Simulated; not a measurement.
**LaTl: properties at the relaxed cell**

The task here is to estimate one member of a computed series from the others.

Method: DFT PBE, scalar-relativistic, plane waves, PAW.

1 further run of the same task is left out (set aside as unsound or not needed).

### The structure to begin with

The structure is cubic, space group Pm-3m (No. 221). Conventional cell: a = 3.995 Å, b = 3.995 Å, c = 3.995 Å, α = 90.00°, β = 90.00°, γ = 90.00°. Around La (site symmetry m-3m) lie 8 Tl at 3.46 Å. Tl (site symmetry m-3m) is surrounded by 8 La at 3.46 Å.

As a file:

```
La Tl
1.0
     3.99480    0.00000    0.00000
     0.00000    3.99480    0.00000
     0.00000    0.00000    3.99480
La Tl
1 1
Direct
  0.00000 0.00000 0.00000
  0.50000 0.50000 0.50000
```

It is the result of an earlier relaxation at this level (volume 31.88 Å³/atom; gap on the mesh: none (metal)).

Set-up of the first run:

File input.yaml:

```yaml
crystal:
  lattice:
    - [3.9947972468, 0.0, 0.0]
    - [0.0, 3.9947972468, 0.0]
    - [0.0, 0.0, 3.9947972468]
  atoms:
    - { symbol: La, position: [0.0, 0.0, 0.0] }
    - { symbol: Tl, position: [0.5, 0.5, 0.5] }
basis:
  ecutwfc: 420
kpoints:
  mp_grid: { grid: [10, 10, 10] }
  band_path:
    path:
      - [[0.0, 0.0, 0.0], [0.0, 0.5, 0.0], [0.5, 0.5, 0.0], [0.0, 0.0, 0.0], [0.5, 0.5, 0.5], [0.0, 0.5, 0.0]]
      - [[0.5, 0.5, 0.5], [0.5, 0.5, 0.0]]
    npoints: 14
hamiltonian:
  xc: pbe
scf:
  occupations: { method: gaussian, width: 0.1 }
  n_extra_bands: 6
output:
  forces: true
  stress: true
  eigenvalues: true
  populations: true
  dos: { projected: true, de: 0.02, nscf_kmesh: { grid: [15, 15, 15] } }
  bader: true
  write_density: true
  write_potential: true
  elf: true
  volumetric_format: npy
```

Started as:

```
dft run input.yaml --threads 1 --pin off --max-ram 2560MiB --backend cpu --events-out ev --progress --plain --runs-dir out
```

Among the steps run: Static run: bands, density of states and charges; Back to the database's cell; Point at V/V0 = 0.97; The cell scaled to 1.03 of its volume; Volume × 0.94; Point at V/V0 = 1.06; Point at V/V0 = 0.91; Point at V/V0 = 1.10; Point at V/V0 = 0.88.

One of the session's tables, all rows but one given; the rest of the session is left out.

It belongs to the step «Equation of state». 

```
volume (Å³/atom)  energy above the lowest point (meV/atom)  pressure (GPa)
          28.050                                      84.6            7.96
          29.007                                      44.6            5.45
          29.963                                      18.5            3.32
          30.919                                       4.2            1.50
          31.875                                       0.0           -0.04
          32.832                                         ?               ?
          33.788                                      15.8           -2.44
          35.063                                      40.3           -3.64
```

Estimate the missing values for volume (Å³/atom) = 32.832.

Worked estimate for «energy above the lowest point (meV/atom)». A straight line through the neighbours (31.875, 0.0) and (33.788, 15.8) gives 0.0 + (15.8 − 0.0) × (32.832 − 31.875) / (33.788 − 31.875) = 7.9; a parabola fitted to 4 rows on both sides gives 4.5.

The run gave: energy above the lowest point (meV/atom): 4.3; pressure (GPa): -1.35. In «energy above the lowest point (meV/atom)» the line misses by +3.6 and the parabola by +0.2.

Wall time of the runs with 2 atoms in the input, where recorded: PBE single point (9 runs), 2.9 to 12 s each; PBE cell relaxation, 6.8 s. They ran on one thread of AMD EPYC 9R45 (Zen 5) or Intel Xeon Platinum 8488C (Sapphire Rapids). This isn't a like-for-like benchmark. The hosts were shared with other jobs. The program was a development build.
